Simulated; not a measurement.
# Hg2H2Pd: a trial structure relaxed, part 2 of 4

The task: take a trial cell of Hg2H2Pd to zero force and stress.

DFT PBE, scalar-relativistic, plane waves, PAW. Earlier steps stand in the parts before.

### 4 Spin check on a coarse mesh

File input.yaml:

```yaml
crystal:
  lattice:
    - [3.0069551135, 0.0, 0.0]
    - [-1.5034775568, 2.6040995164, 0.0]
    - [0.0, 0.0, 9.3464384074]
  atoms:
    - { symbol: Hg, position: [0.0, 0.0, 0.7122143948] }
    - { symbol: Hg, position: [0.0, 0.0, 0.2877856052] }
    - { symbol: H, position: [0.3333333333, 0.6666666667, 0.5] }
    - { symbol: H, position: [0.6666666667, 0.3333333333, 0.5] }
    - { symbol: Pd, position: [0.0, 0.0, 0.0], spin: 1.0 }
basis:
  ecutwfc: 420
kpoints:
  mp_grid: { grid: [6, 6, 2] }
hamiltonian:
  xc: pbe
scf:
  occupations: { method: gaussian, width: 0.1 }
  lower_state_search: "off"
output:
  forces: true
  stress: true
  eigenvalues: true
  populations: true
magnetization:
  spin_polarized: true
```

The run is started by

```sh
> dft run input.yaml --threads 1 --pin off --max-ram 2560MiB --backend cpu --events-out ev --progress --plain --runs-dir out
```

Standard output, cut to the lines that bear on the results:

```text
[...]
SCF converged after 17 iterations
Magnetization: 0.0000 μB (30.0000 up, 30.0000 down)
Absolute magnetization: 0.0000 μB (∫|ρ↑−ρ↓|, with the PAW one-centre terms)
Spin contamination: 0.0000 ħ² per cell (⟨S²⟩ above its minimum at these occupations)
[...]
        0.000000      -0.081369       0.000000
        0.000000       0.000000       0.113162
  P = ⅓ Tr σ = -0.0165 GPa (-0.165 kbar)
--- Band table (eV; the first three rows and the last of 28) ---
[...]
--- Löwdin populations: 5 sites ---
  site symbol       q [e]    m [muB]
     0     Hg     19.5248     0.0000
     1     Hg     19.5248     0.0000
     2      H      1.2203    -0.0000
     3      H      1.2203    -0.0000
     4     Pd     17.5429     0.0000
  spilling = 0.016114 (of n_electrons = 60.000000)
```

It took 4.9 s on 1 thread of Intel Xeon 6975P-C (Granite Rapids), shared host; peak memory 0.4 GiB.

Per atom:

| atom | Löwdin electrons |
| --- | --- |
| Hg1 | 19.52 |
| Hg2 | 19.52 |
| H3 | 1.22 |
| H4 | 1.22 |
| Pd5 | 17.54 |

The Löwdin counts miss 0.97 of the 60 electrons, which the atomic orbitals do not span, so they are no charges.

The same cell is solved with trial moments on Pd. The largest site moment that stays is 0.00 μB and the cell's total 0.00 μB. The workflow keeps spin only above 0.25 μB on a site, so the next run goes without spin.

(Part 2 of 4 ends here.)
